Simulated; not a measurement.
# One shape, several levels: GaH2O (SMILES [O][GaH2])

We compute a comparison of 6 runs (UB3LYP/STO-3G, UBLYP/STO-3G, UPBE/STO-3G, UPBE0/STO-3G, UCCSD/STO-3G, UCCSD(T)/STO-3G) of GaH2O. 

The calculation is run with an electronic-structure code.

64 further runs of the same task are left out: 34 that didn't finish, 30 set aside as unsound or not needed.

## 1. The molecule

The species is GaH2O (4 atoms), meant as a doublet with charge 0. SMILES: `[O][GaH2]`. The Ga2–O1 distance was set to 2.691 Å, away from the relaxed value. At this shape a bond of the SMILES string is far longer than usual.

Bond lengths: Ga2–H3 1.556 Å, Ga2–H4 1.556 Å. Angles: H3–Ga2–H4 130.2°.

## 2. A single-point energy at UB3LYP/STO-3G (run 1)

molecule.yaml

```yaml
crystal:
  periodic: [false, false, false]
  atoms:
    - symbol: O
      position_ang: [-1.367929, -0.751639, 2.033568]
    - symbol: Ga
      position_ang: [0.078800, 0.019500, -0.100900]
    - symbol: H
      position_ang: [-0.675200, -0.040800, -1.460300]
    - symbol: H
      position_ang: [1.537600, 0.455600, 0.218700]
basis:
  gaussian:
    orbitals: STO-3G
magnetization:
  spin_polarized: true
  initial_magnetization: 1
hamiltonian:
  xc: {name: B3LYP}
accuracy: high
```

Run with:

```
$ dft run molecule.yaml --threads 1 --pin off --max-ram 2610MiB --events-out events.jsonl --progress --plain --runs-dir runs
```

Standard output:

```text
Warning: RAYON_NUM_THREADS=1 ignored (pool sized by the plan → 1); use --threads N
Functional definition: B3LYP
  name "B3LYP"
  parameter a0 = 0.2
  parameter ax = 0.72
  parameter ac = 0.81
  exchange = (1 - a0 - ax)*slater_x + ax*b88_x + a0*exact_x
  correlation = (1 - ac)*vwn_rpa_c + ac*lyp_c
339 factors; integrals over basis functions are off by at most 1.9e-8 eV
mean field evaluation 1: about -53107.5763 eV, gradient 2.9e2 eV
mean field evaluation 2: about -53369.0038 eV, gradient 2.8e1 eV
mean field evaluation 4: about -53515.5353 eV, gradient 1.3e2 eV
mean field evaluation 8: about -53759.1832 eV, gradient 2.8e1 eV
mean field evaluation 16: about -53807.4799 eV, gradient 4.9e0 eV
mean field evaluation 32: about -53808.1489 eV, gradient 7.2e-2 eV
mean field evaluation 64: about -53765.1960 eV, gradient 3.4e1 eV
mean field evaluation 96: about -53801.7045 eV, gradient 2.2e1 eV
mean field evaluation 128: about -53807.8821 eV, gradient 3.8e0 eV
mean field evaluation 160: about -53808.0465 eV, gradient 2.6e-2 eV
mean field evaluation 192: about -53805.4391 eV, gradient 1.7e0 eV
mean field evaluation 224: about -53808.1604 eV, gradient 3.3e-1 eV
mean field -53808.16337815 eV, -1977.4135316640 hartree, gradient 1.4e-8 eV, S^2 1.831068; 19 other end points of the search recorded, 0 dependent functions left out
reference -53808.16340381 eV, -1977.4135326069 hartree; 21, 20 occupied and 4, 5 virtual orbitals, 339 factors
Total energy: -53808.16340381 eV, -1977.4135326069 hartree
```

It took 45 s on 1 thread of Arm Neoverse V2, shared host; peak memory 0.13 GiB.

## 3. A single-point energy at UBLYP/STO-3G (run 2)

run.yaml

```yaml
crystal:
  periodic: [false, false, false]
  atoms:
    - symbol: O
      position_ang: [-1.367929, -0.751639, 2.033568]
    - symbol: Ga
      position_ang: [0.078800, 0.019500, -0.100900]
    - symbol: H
      position_ang: [-0.675200, -0.040800, -1.460300]
    - symbol: H
      position_ang: [1.537600, 0.455600, 0.218700]
basis:
  gaussian:
    orbitals: STO-3G
total_charge: 0
magnetization:
  spin_polarized: true
  initial_magnetization: 1
hamiltonian:
  xc: {name: BLYP}
accuracy: high
```

Run with:

```
$ dft run run.yaml --threads 1 --pin off --max-ram 2610MiB --events-out events.jsonl --progress --plain --runs-dir runs
```

Standard output:

```text
Warning: RAYON_NUM_THREADS=1 ignored (pool sized by the plan → 1); use --threads N
Functional definition: BLYP
  name "BLYP"
  parameter beta = 0.0042
  parameter a = 0.04918
  parameter b = 0.132
  parameter c = 0.2533
  parameter d = 0.349
  exchange = b88_x(beta = beta)
  correlation = lyp_c(a = a, b = b, c = c, d = d)
339 factors; integrals over basis functions are off by at most 1.9e-8 eV
mean field evaluation 1: about -52982.6279 eV, gradient 1.8e2 eV
mean field evaluation 2: about -53364.6503 eV, gradient 2.6e1 eV
mean field evaluation 4: about -53070.9109 eV, gradient 2.8e2 eV
mean field evaluation 8: about -53728.2430 eV, gradient 4.8e1 eV
mean field evaluation 16: about -53806.3303 eV, gradient 9.7e-1 eV
mean field evaluation 32: about -53806.3402 eV, gradient 1.3e-2 eV
mean field evaluation 64: about -53806.3479 eV, gradient 7.4e-1 eV
mean field evaluation 96: about -53805.0940 eV, gradient 1.3e1 eV
mean field evaluation 128: about -53806.2948 eV, gradient 1.4e0 eV
mean field evaluation 160: about -53806.3217 eV, gradient 1.2e-1 eV
mean field evaluation 192: about -53805.3694 eV, gradient 4.3e0 eV
mean field evaluation 224: about -53806.1154 eV, gradient 5.2e0 eV
mean field evaluation 256: about -53806.2709 eV, gradient 3.1e0 eV
mean field -53806.34023116 eV, -1977.3465322478 hartree, gradient 6.3e-8 eV, S^2 1.466941; 11 other end points of the search recorded, 0 dependent functions left out
reference -53806.34026622 eV, -1977.3465335362 hartree; 21, 20 occupied and 4, 5 virtual orbitals, 339 factors
Total energy: -53806.34026622 eV, -1977.3465335362 hartree
```

Run time: 18 s. Hardware: 1 thread of Arm Neoverse V2, shared host; peak memory 0.12 GiB.

Runs 3 to 4 aren't shown in full; the table further down has their settings and results.

## 4. The energy at UCCSD/STO-3G (run 5)

job.yaml

```yaml
crystal:
  periodic: [false, false, false]
  atoms:
    - {symbol: O, position_ang: [-1.367929, -0.751639, 2.033568]}
    - {symbol: Ga, position_ang: [0.078800, 0.019500, -0.100900]}
    - {symbol: H, position_ang: [-0.675200, -0.040800, -1.460300]}
    - {symbol: H, position_ang: [1.537600, 0.455600, 0.218700]}
basis:
  gaussian:
    orbitals: STO-3G
magnetization:
  spin_polarized: true
  initial_magnetization: 1
correlation:
  method: ccsd
  frozen_orbitals: {Ga: 9, H: 0, O: 1}
accuracy: high
scf:
  omitted_lower_state_checks: [cluster_reference, increment]
```

Run with:

```
$ dft run job.yaml --threads 1 --pin off --max-ram 2610MiB --events-out events.jsonl --progress --plain --runs-dir runs
```

Standard output:

```text
Warning: RAYON_NUM_THREADS=1 ignored (pool sized by the plan → 1); use --threads N
[... 23 lines left out ...]
10 core orbitals not correlated: weight in the atoms' cores, before any rotation towards them, 0.999 or more for the frozen orbitals, at most 0.001 for the correlated occupied ones
[... 164 lines left out ...]
Total energy: -53768.63224555 eV, -1975.9607893360 hartree
Checks for a lower state left out: cluster_reference, increment
```

It took 4.5 s on 1 thread of Arm Neoverse V2, shared host.

## 5. A single-point energy at UCCSD(T)/STO-3G (run 6)

input.yaml

```yaml
crystal:
  periodic: [false, false, false]
  atoms:
    - symbol: O
      position_ang: [-1.367929, -0.751639, 2.033568]
    - symbol: Ga
      position_ang: [0.078800, 0.019500, -0.100900]
    - symbol: H
      position_ang: [-0.675200, -0.040800, -1.460300]
    - symbol: H
      position_ang: [1.537600, 0.455600, 0.218700]
basis:
  gaussian:
    orbitals: STO-3G
magnetization:
  spin_polarized: true
  initial_magnetization: 1
correlation:
  method: ccsd_t
  frozen_orbitals: {Ga: 9, H: 0, O: 1}
accuracy: high
scf:
  omitted_lower_state_checks: [cluster_reference, increment]
```

Run with:

```
$ dft run input.yaml --threads 1 --pin off --max-ram 2610MiB --events-out events.jsonl --progress --plain --runs-dir runs
```

Standard output:

```text
Warning: RAYON_NUM_THREADS=1 ignored (pool sized by the plan → 1); use --threads N
[... 23 lines left out ...]
10 core orbitals not correlated: weight in the atoms' cores, before any rotation towards them, 0.999 or more for the frozen orbitals, at most 0.001 for the correlated occupied ones
[... 165 lines left out ...]
Total energy: -53768.65326231 eV, -1975.9615616876 hartree
Checks for a lower state left out: cluster_reference, increment
```

Run time: 4.5 s. Hardware: 1 thread of Arm Neoverse V2, shared host.

## 6. Overview of the runs

```
run            level  frozen core orbitals   energy (Eh)   ⟨S²⟩  wall time
  1    UB3LYP/STO-3G                     –  -1977.413533  1.831       45 s
  2     UBLYP/STO-3G                     –  -1977.346534  1.467       18 s
  3      UPBE/STO-3G                     –  -1977.009763  1.513       19 s
  4     UPBE0/STO-3G                     –  -1977.146858  1.996       45 s
  5     UCCSD/STO-3G                    10  -1975.960789  2.615      4.5 s
  6  UCCSD(T)/STO-3G                    10  -1975.961562  2.615      4.5 s
```

## 7. Results

| quantity | value |
| --- | --- |
| run 6: total energy | -1975.96156 Eh |
| run 6: correlation energy (10 core orbitals frozen) | -48.4 mEh |
| run 6: (T) correction | -0.77 mEh |
| run 6: ⟨S²⟩ of the reference determinant | 2.615 |
| run 6: T1 diagnostic | 0.028 |

Totals of different functionals can't be ranked against each other. In runs 1, 2, 3, 4, 5, 6 the basis is minimal, so the values are rough. Spin contamination of the reference: run 5 ⟨S²⟩ = 2.61, run 6 ⟨S²⟩ = 2.61, run 4 ⟨S²⟩ = 2.00, run 1 ⟨S²⟩ = 1.83, run 3 ⟨S²⟩ = 1.51, run 2 ⟨S²⟩ = 1.47. Where it is this large, the reference is a mixture of spin states, and values that rest on it are in doubt. All runs together took 2.3 min, the longest 45 s.
